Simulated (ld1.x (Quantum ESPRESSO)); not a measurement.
**Pseudopotential generation for Sn: TM, LDA (PW92)**

Do these settings give a usable potential? It is generated, then checked for transferability, scattering, ghosts and hardness.

Method: ld1.x (Quantum ESPRESSO) 7.5, LDA (PW92), scalar-relativistic.

15 further runs of the same task are left out: 8 that didn't finish, 7 set aside as unsound or not needed.

## Step 1: Settings

Typed settings, in words:

```
element                 : tin (Sn, Z = 50)
type                    : norm-conserving Troullier–Martins (Kleinman–Bylander form)
frozen core             : [Kr] 4d10
valence charge          : 4
reference configuration : 5s2 5p2
partial waves           : 5s (bound): rc 1.45 bohr; 5p (bound): rc 2.50 bohr; 5d channel at 0.25 Ry: rc 2.75 bohr
local potential         : all-electron potential smoothed inside 2.30 bohr (lloc = -2)
core correction         : Bessel-smoothed model core, default radius (core density twice the valence density)
```

The nodes and maxima of the atom's own shells, from an earlier all-electron run, set the scale for the radii.

All-electron outer shells of the reference configuration (LDA (PW92), scalar-relativistic, ld1.x):

```json
{"shell": "4p", "level (eV)": "-89.56", "outermost node (bohr)": "0.41", "outermost maximum (bohr)": "0.79"}
{"shell": "4d", "level (eV)": "-25.90", "outermost node (bohr)": "0.39", "outermost maximum (bohr)": "0.88"}
{"shell": "5s", "level (eV)": "-10.81", "outermost node (bohr)": "0.98", "outermost maximum (bohr)": "2.01"}
{"shell": "5p", "level (eV)": "-3.87", "outermost node (bohr)": "1.09", "outermost maximum (bohr)": "2.55"}
```

## Step 2: Generating the potential

Sn.in

```
 &input
   title='Sn', zed=50., rel=1, dft='PW', iswitch=3,
   config='[Kr] 4d10 5s2 5p2 5d-2',
   nld=3, rlderiv=3.00, eminld=-3.0, emaxld=5.0, deld=0.02
 /
 &inputp
   pseudotype=2, tm=.true., lloc=-2, rcloc=2.30,
   nlcc=.true., new_core_ps=.true.,
   file_pseudopw='Sn.UPF', file_wfcaegen='ae.wfc', file_wfcncgen='nc.wfc', file_beta='beta', file_chi='chi'
 /
3
5S  1  0   2.00   0.00  1.45  1.45  0.0
5P  2  1   2.00   0.00  2.50  2.50  0.0
5D  3  2  -2.00   0.25  2.75  2.75  0.0
 &test
   configts(1)='5s2 5p2'
 /
```

Command:

```sh
$ ld1.x < Sn.in > Sn.out
```

Output in Sn.out (without the banner and most projector matrices):

```text
     Program LD1 v.7.5
     --------------------------- All-electron run ----------------------------

     Sn
     scalar relativistic calculation

     atomic number is 50.00
     dft =PW   lsd =0 sic =0 latt =0  beta=0.20 tr2=1.0E-14
     Exchange-correlation= PW
                           (   1   4   0   0   0   0   0)
     mesh =1243 r(mesh) = 100.78374 a.u. xmin = -7.00 dx = 0.01250
     1 Ry =  13.60569312 eV, c = 137.03599908

     n l     nl                  e(Ry)          e(Ha)          e(eV)
     1 0     1S 1( 2.00)     -2130.0013     -1065.0006    -28980.1438
     2 0     2S 1( 2.00)      -321.6207      -160.8104     -4375.8727
     2 1     2P 1( 6.00)      -288.8957      -144.4479     -3930.6266
     3 0     3S 1( 2.00)       -62.0248       -31.0124      -843.8910
     3 1     3P 1( 6.00)       -51.3300       -25.6650      -698.3808
     4 0     4S 1( 2.00)        -9.8236        -4.9118      -133.6574
     4 1     4P 1( 6.00)        -6.5827        -3.2914       -89.5628
     3 2     3D 1(10.00)       -34.8155       -17.4077      -473.6889
     4 2     4D 1(10.00)        -1.9039        -0.9520       -25.9040
     5 0     5S 1( 2.00)        -0.7946        -0.3973       -10.8106
     5 1     5P 1( 2.00)        -0.2843        -0.1421        -3.8677

     final scf error:  7.7E-15 reached in  29 iterations

     Etot =  -12343.733368 Ry,   -6171.866684 Ha, -167945.048200 eV

     Ekin =   12884.596380 Ry,    6442.298190 Ha,  175303.864366 eV
     Encl =  -29860.120378 Ry,  -14930.060189 Ha, -406267.634484 eV
     Eh   =    4950.550539 Ry,    2475.275270 Ha,   67355.671425 eV
     Exc  =    -318.759909 Ry,    -159.379955 Ha,   -4336.949507 eV

     normalization and overlap integrals

     s(1S/1S) =  1.000000  <r> =   0.0291  <r2> =    0.0011  r(max) =   0.0188
     s(2S/2S) =  1.000000  <r> =   0.1256  <r2> =    0.0186  r(max) =   0.1068
     s(2P/2P) =  1.000000  <r> =   0.1096  <r2> =    0.0147  r(max) =   0.0853
     s(3S/3S) =  1.000000  <r> =   0.3399  <r2> =    0.1321  r(max) =   0.3090
     s(3P/3P) =  1.000000  <r> =   0.3381  <r2> =    0.1327  r(max) =   0.3013
     s(4S/4S) =  1.000000  <r> =   0.8183  <r2> =    0.7583  r(max) =   0.7412
     s(4P/4P) =  1.000000  <r> =   0.8858  <r2> =    0.8977  r(max) =   0.7890
     s(3D/3D) =  1.000000  <r> =   0.3148  <r2> =    0.1177  r(max) =   0.2498
     s(4D/4D) =  1.000000  <r> =   1.1010  <r2> =    1.4446  r(max) =   0.8829
     s(5S/5S) =  1.000000  <r> =   2.3833  <r2> =    6.4960  r(max) =   2.0147
     s(5P/5P) =  1.000000  <r> =   3.2214  <r2> =   12.1613  r(max) =   2.5548

     ------------------------ End of All-electron run ------------------------

     --------------------- Generating NC pseudopotential ---------------------

      Generating local potential from pseudized AE potential:
      Matching radius rcloc =   2.3000
      Enforcing V''(0)=0 (lloc=-2)

      Local pseudo, rcloc= 2.312 Estimated cut-off energy=     6.00 Ry

      Computing core charge for nlcc:

       r > 1.76 : true rho core
      Core charge pseudized with two Bessel functions
      Integrated core pseudo-charge :  12.84

      Wfc   5S  rcut= 1.438  Using Troullier-Martins method

      Wfc   5P  rcut= 2.492  Using Troullier-Martins method

      Wfc   5D  rcut= 2.754  Using Troullier-Martins method

     ------------------- End of pseudopotential generation -------------------

     [... the all-electron block is printed once more ...]


     Computing logarithmic derivative in   2.98693
     Computing logarithmic derivative in   2.98693
     Computing the partial wave expansion
     R is outside the sphere for l=    0 j= 0.00
     R is outside the sphere for l=    1 j= 0.00
     R is outside the sphere for l=    2 j= 0.00

     ---------------------- Testing the pseudopotential ----------------------

     Sn
     scalar relativistic calculation

     atomic number is 50.00   valence charge is  4.00
     dft =PW   lsd =0 sic =0 latt =0  beta=0.20 tr2=1.0E-14
     mesh =1243 r(mesh) = 100.78374 xmin = -7.00 dx = 0.01250

     n l     nl             e AE (Ry)        e PS (Ry)    De AE-PS (Ry)
     1 0     5S   1( 2.00)       -0.79456       -0.79455       -0.00001
     2 1     5P   1( 2.00)       -0.28427       -0.28427        0.00000

     eps = 6.9E-17  iter =  4

     Etot =  -12343.733368 Ry,   -6171.866684 Ha, -167945.048200 eV
     Etotps =   -26.186630 Ry,     -13.093315 Ha,    -356.287251 eV

     Ekin =       2.660191 Ry,       1.330095 Ha,      36.193737 eV
     Encl =     -12.600718 Ry,      -6.300359 Ha,    -171.441497 eV
     Ehrt =       5.185226 Ry,       2.592613 Ha,      70.548600 eV
     Ecxc =     -21.787186 Ry,     -10.893593 Ha,    -296.429761 eV
     (Ecc =     -19.171275 Ry,      -9.585637 Ha,    -260.838481 eV)
     Epseu=       0.355856 Ry,       0.177928 Ha,       4.841669 eV

     ---------------------- End of pseudopotential test ----------------------
```

Wall time 1.5 s (1 thread of Neoverse-V2, shared host). (Generation and the later configuration tests together.)

Partial waves on a coarse radial grid (AE all-electron, PS pseudo):

| r (bohr) | 5s AE | 5s PS | 5p AE | 5p PS |
| --- | --- | --- | --- | --- |
| 0.138 | -0.0233 | 0.1379 | 0.0232 | 0.0028 |
| 0.275 | 0.2222 | 0.2299 | 0.1537 | 0.0114 |
| 0.413 | -0.0568 | 0.2549 | -0.0292 | 0.0258 |
| 0.550 | -0.3076 | 0.2291 | -0.2038 | 0.0464 |
| 0.688 | -0.3464 | 0.1914 | -0.2595 | 0.0737 |
| 0.825 | -0.2252 | 0.1721 | -0.2139 | 0.1078 |
| 0.963 | -0.0317 | 0.1865 | -0.1115 | 0.1494 |
| 1.100 | 0.1695 | 0.2470 | 0.0109 | 0.1976 |
| 1.238 | 0.3492 | 0.3599 | 0.1337 | 0.2523 |
| 1.375 | 0.4922 | 0.4923 | 0.2443 | 0.3110 |
| 1.513 | 0.5989 | 0.5989 | 0.3397 | 0.3716 |
| 1.650 | 0.6708 | 0.6708 | 0.4175 | 0.4297 |
| 1.788 | 0.7140 | 0.7140 | 0.4795 | 0.4827 |
| 1.925 | 0.7335 | 0.7335 | 0.5265 | 0.5267 |
| 2.062 | 0.7349 | 0.7349 | 0.5608 | 0.5605 |
| 2.200 | 0.7222 | 0.7222 | 0.5842 | 0.5841 |
| 2.338 | 0.6992 | 0.6992 | 0.5982 | 0.5982 |
| 2.475 | 0.6692 | 0.6692 | 0.6044 | 0.6044 |
| 2.613 | 0.6342 | 0.6342 | 0.6042 | 0.6042 |
| 2.750 | 0.5966 | 0.5966 | 0.5989 | 0.5989 |
| 2.888 | 0.5574 | 0.5574 | 0.5894 | 0.5894 |
| 3.025 | 0.5181 | 0.5181 | 0.5766 | 0.5766 |
| 3.162 | 0.4794 | 0.4794 | 0.5613 | 0.5613 |
| 3.300 | 0.4415 | 0.4415 | 0.5439 | 0.5439 |
| 3.438 | 0.4052 | 0.4052 | 0.5250 | 0.5250 |
| 3.575 | 0.3710 | 0.3710 | 0.5053 | 0.5053 |

(Part 1 of 2 ends here.)
